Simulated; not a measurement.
# NaTa6: the cost of one run

Program: an electronic-structure code. Level of theory: DFT PBEsol, scalar-relativistic, plane waves, PAW. These are calculated values, not measurements.

7 further runs of the same task are left out: 1 that didn't finish, 6 set aside as unsound or not needed. Runs told in other sessions of the task aren't counted.

## Step 1: The structure to begin with

It takes space group Im-3m (No. 229, cubic). The conventional cell has a = 3.303 Å, b = 3.303 Å, c = 3.303 Å, α = 90.00°, β = 90.00°, γ = 90.00°. Ta (site symmetry m-3m) is surrounded by 8 Ta at 2.86 Å.

Structure file:

```xyz
1
Lattice="-1.6513 1.6513 1.6513 1.6513 -1.6513 1.6513 1.6513 1.6513 -1.6513" Properties=species:S:1:pos:R:3 pbc="T T T"
Ta    0.0000    0.0000    0.0000
```

Source of the structure: the Crystallography Open Database.

## Step 6: Setting up the map

Atoms count from 1 in the order of the input.

Na is moved over the surface cell; relaxed at each place: the height of the adsorbate's atoms; substrate rigid; the origin of the map has the adsorbate above Ta6.

- position of Na7 along the first surface vector, from above Ta6: 9 values from 0.000 to 0.889, periodic
- position of Na7 along the second surface vector, from above Ta6: 9 values from 0.000 to 0.889, periodic

Relaxed at each point: the height of the adsorbate's atoms; substrate rigid. Points are written as (first, second).

The two vectors of the plane (Å): (4.639, 0.000, 0.000); (-2.320, 4.018, 0.000).

(The set-up runs are not shown.)

## Step 7: Point (2/9, 4/9) of the map's two axes

Contents of input.yaml:

```yaml
crystal:
  lattice:
    - [4.6392671641, 0.0, 0.0]
    - [-2.3196335821, 4.0177232191, 0.0]
    - [0.0, 0.0, 19.9438808552]
  atoms:
    - { symbol: Ta, position: [0.6666666667, 0.3333333333, 0.2005627706] }
    - { symbol: Ta, position: [0.3333333333, 0.6666666667, 0.2480453268] }
    - { symbol: Ta, position: [0.0, 0.0, 0.2955278831] }
    - { symbol: Ta, position: [0.6666666667, 0.3333333333, 0.3400187737] }
    - { symbol: Ta, position: [0.3333333333, 0.6666666667, 0.3814681521] }
    - { symbol: Ta, position: [0.0, 0.0, 0.4233820346] }
    - { symbol: Na, position: [0.2222222222, 0.4444444444, 0.5449339207] }
basis:
  ecutwfc: 420
kpoints:
  mp_grid: { grid: [6, 6, 1] }
hamiltonian:
  xc: pbesol
  pseudopotentials: { kind: paw, paw: { folder: soft_1 } }
scf:
  occupations: { method: gaussian, width: 0.1 }
output:
  forces: true
  eigenvalues: true
  write_density: true
  write_potential: true
  elf: true
  volumetric_format: npy
relax:
  adjacent_minimum: "off"
  f_tol: 0.025
  max_steps: 16
  constraints: [{ sites: [0, 1, 2, 3, 4, 5] }, { sites: [6], fix: xy }]
efield:
  axis: 3
  dipole_correction: true
  ramp_width: 0.04
```

Run with:

```console
$ dft run input.yaml --threads 1 --pin off --max-ram 3072MiB --backend cpu --events-out ev --progress --plain --runs-dir out
```

**Question.** How long does this run take on 1 thread of Arm Neoverse V2, shared host, and how much memory does it need?

About 90 s, with a peak of 0.57 GiB.
